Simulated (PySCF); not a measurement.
**CSe (SMILES [C][Se]) at 4 levels**

Wanted: a comparison of 4 runs (HF/STO-3G, PBE0/cc-pVTZ, wB97X/cc-pVTZ, CCSD(T)/cc-pVTZ) of CSe. Input form: a Python script.

Program for the calculation: PySCF 2.14.0.

4 further runs of the same task are left out: 4 set aside as unsound or not needed.

### 1 The system as given

The species is CSe (2 atoms), meant as a singlet with charge 0. SMILES: `[C][Se]`. The C1–Se2 distance was set to 1.922 Å, away from the relaxed value.

Bond lengths: C1–Se2 1.922 Å.

### 2 A single-point energy at HF/STO-3G (run 1)

Input file job.py:

```python
from pyscf import gto

molecule = gto.Mole()
molecule.atom = '''
C      0.000000     0.000000    -0.489855
Se     0.000000     0.000000     3.142199
'''
molecule.unit = 'bohr'
molecule.basis = 'sto-3g'
molecule.verbose = 4
molecule.max_memory = 1860
molecule.build()

calc0 = molecule.RHF()
calc0.conv_tol = 1e-10
calc0.kernel()
if not calc0.converged:
    calc0 = calc0.newton().run(calc0.mo_coeff, calc0.mo_occ)

energy = calc0.e_tot
print(f'total energy: {energy:.8f} hartree')
```

Run with:

```bash
$ OMP_NUM_THREADS=1 python job.py
```

Standard output:

```text
PySCF version 2.14.0

[INPUT] num. atoms = 2
[INPUT] num. electrons = 40
[INPUT] charge = 0
[INPUT] spin (= nelec alpha-beta = 2S) = 0
[INPUT] symmetry False subgroup None
[INPUT] Mole.unit = bohr
[INPUT] Symbol           X                Y                Z      unit          X                Y                Z       unit  Magmom
[INPUT]  1 C      0.000000000000   0.000000000000  -0.259220102655 AA    0.000000000000   0.000000000000  -0.489855000000 Bohr   0.0
[INPUT]  2 Se     0.000000000000   0.000000000000   1.662780102976 AA    0.000000000000   0.000000000000   3.142199000000 Bohr   0.0

nuclear repulsion = 56.1665658054643
number of shells = 11
number of NR pGTOs = 69
number of NR cGTOs = 23
basis = sto-3g
ecp = {}

******** <class 'pyscf.scf.hf.RHF'> ********
method = RHF
initial guess = minao
damping factor = 0
level_shift factor = 0
DIIS = <class 'pyscf.scf.diis.CDIIS'>
diis_start_cycle = 1
diis_space = 8
diis_damp = 0
SCF conv_tol = 1e-10
SCF conv_tol_grad = None
SCF max_cycles = 50
direct_scf = True
direct_scf_tol = 1e-13
Set gradient conv threshold to 1e-05
Initial guess from minao.
init E= -2407.03766676198
  HOMO = -0.406618842996367  LUMO = -0.0725319995005031  gap/eV = 9.09097
cycle= 1 E= -2410.41648906759  delta_E= -3.38  |g|= 0.75  |ddm|= 2.05
  HOMO = -0.289932548186174  LUMO = 0.0138507150107883  gap/eV = 8.26636
cycle= 2 E= -2409.19227420633  delta_E= 1.22  |g|= 1.95  |ddm|= 3.61
  HOMO = -0.234361834084998  LUMO = 0.101050918400659  gap/eV = 9.12705
cycle= 3 E= -2410.77552086394  delta_E= -1.58  |g|= 0.0686  |ddm|= 2.37
  HOMO = -0.289458718016607  LUMO = 0.175709620950023  gap/eV = 12.65788
cycle= 4 E= -2410.78012255738  delta_E= -0.0046  |g|= 0.0312  |ddm|= 0.225
  HOMO = -0.283296904370203  LUMO = 0.165531557094616  gap/eV = 12.21324
cycle= 5 E= -2410.78083398176  delta_E= -0.000711  |g|= 0.0254  |ddm|= 0.0725
  HOMO = -0.278631344449808  LUMO = 0.159529484582201  gap/eV = 11.92296
cycle= 6 E= -2410.7814628074  delta_E= -0.000629  |g|= 0.0029  |ddm|= 0.116
  HOMO = -0.277881865204535  LUMO = 0.158492507897073  gap/eV = 11.87435
cycle= 7 E= -2410.78147145789  delta_E= -8.65e-06  |g|= 0.000158  |ddm|= 0.0141
  HOMO = -0.277762692581343  LUMO = 0.158337007593449  gap/eV = 11.86688
cycle= 8 E= -2410.78147150094  delta_E= -4.3e-08  |g|= 3.17e-05  |ddm|= 0.00106
  HOMO = -0.277760925789765  LUMO = 0.158335914004421  gap/eV = 11.86680
cycle= 9 E= -2410.78147150134  delta_E= -4.07e-10  |g|= 5.91e-06  |ddm|= 3.75e-05
  HOMO = -0.27776022004884  LUMO = 0.158335518123407  gap/eV = 11.86677
cycle= 10 E= -2410.78147150136  delta_E= -1.46e-11  |g|= 1.39e-07  |ddm|= 8.45e-06
  HOMO = -0.277760212639491  LUMO = 0.158335531618533  gap/eV = 11.86677
Extra cycle  E= -2410.78147150136  delta_E= 2.27e-12  |g|= 1.77e-07  |ddm|= 4.54e-07
converged SCF energy = -2410.78147150136
total energy: -2410.78147150 hartree
```

It took 0.68 s on 1 thread of Arm Neoverse V2, shared host; peak memory 0.12 GiB.

### 3 A single-point energy at PBE0/cc-pVTZ (run 2)

Input file input.xyz:

```xyz
2

C      0.000000     0.000000    -0.259220
Se     0.000000     0.000000     1.662780
```

Input file calc.py:

```python
from pyscf import gto, dft

system = gto.M(
    atom='input.xyz',
    max_memory=1860,
    verbose=3,
    spin=0,
    basis='cc-pvtz',
)

mf = dft.RKS(system)
mf.xc = 'pbe0'
mf.conv_tol = 1e-10
mf.grids.level = 5
mf.kernel()
if not mf.converged:
    mf = mf.newton().run(mf.mo_coeff, mf.mo_occ)

e_final = mf.e_tot
print('Final energy', e_final)
```

Run with:

```bash
$ OMP_NUM_THREADS=1 python calc.py
```

Standard output:

```text
converged SCF energy = -2439.24143761608
Final energy -2439.2414376160777
```

Run time: 6 s. Hardware: 1 thread of Arm Neoverse V2, shared host; peak memory 0.34 GiB.

Run 3 isn't shown in full; the table further down has it.

### 4 A single-point energy at CCSD(T)/cc-pVTZ (run 4)

Input file mol.xyz:

```xyz
2
CSe
C      0.000000     0.000000    -0.259220
Se     0.000000     0.000000     1.662780
```

Input file job.py:

```python
from pyscf import gto, scf, cc

mol = gto.M(
    atom='mol.xyz',
    verbose=3,
    max_memory=1860,
    basis='cc-pvtz',
)

mf = scf.RHF(mol)
mf.conv_tol = 1e-10
mf.kernel()
if not mf.converged:
    mf = mf.newton().run(mf.mo_coeff, mf.mo_occ)

mycc = cc.CCSD(mf, frozen=10)
mycc.kernel()
e_t = mycc.ccsd_t()
energy = mycc.e_tot + e_t
print('Final energy', energy)
```

Run with:

```bash
$ OMP_NUM_THREADS=1 python job.py
```

Standard output:

```text
converged SCF energy = -2437.62552970184
E(CCSD) = -2437.998010584027  E_corr = -0.3724808821870977
CCSD(T) correction = -0.0308201742681763
Final energy -2438.0288307582955
```

It took 10 s on 1 thread of Arm Neoverse V2, shared host; peak memory 0.24 GiB.

### 5 All runs side by side

| run | level | integration grid | frozen core orbitals | energy (Eh) | dipole moment (D) of the reference | HOMO energy (eV) | LUMO energy (eV) | wall time |
| --- | --- | --- | --- | --- | --- | --- | --- | --- |
| 1 | HF/STO-3G | – | – | -2410.781472 | 1.12 | -7.56 | 4.31 | 0.68 s |
| 2 | PBE0/cc-pVTZ | 5 | – | -2439.241438 | 1.19 | -8.54 | -3.34 | 6 s |
| 3 | wB97X/cc-pVTZ | 5 | – | -2439.587301 | 1.15 | -10.70 | -1.15 | 13 s |
| 4 | CCSD(T)/cc-pVTZ | – | 10 | -2438.028831 | 0.46 | -10.57 | 0.28 | 10 s |

### 6 Summary of results

```
                                           quantity           value
                                run 4: total energy  -2438.02883 Eh
        run 4: dipole moment (Hartree–Fock density)          0.46 D
         run 4: HOMO energy (Hartree–Fock orbitals)       -10.57 eV
         run 4: LUMO energy (Hartree–Fock orbitals)         0.28 eV
       run 4: HOMO–LUMO gap (Hartree–Fock orbitals)        10.85 eV
run 4: correlation energy (10 core orbitals frozen)      -403.3 mEh
                              run 4: (T) correction      -30.82 mEh
                               run 4: T1 diagnostic           0.038
```

What this shows: Over runs 1, 2, 3 the dipole moment (its size) runs from 1.12 D (HF/STO-3G) to 1.19 D (PBE0/cc-pVTZ). The two ends differ in method and basis. The two dipoles point in opposite directions. Over runs 1, 2, 3 the HOMO–LUMO gap runs from 5.19 eV (PBE0/cc-pVTZ) to 11.87 eV (HF/STO-3G). Totals of different functionals can't be ranked against each other. In run 4 the T1 diagnostic is large, so a single reference may not serve. In run 1 the basis is minimal, so the values are rough. All runs together took 30 s, the longest 13 s.
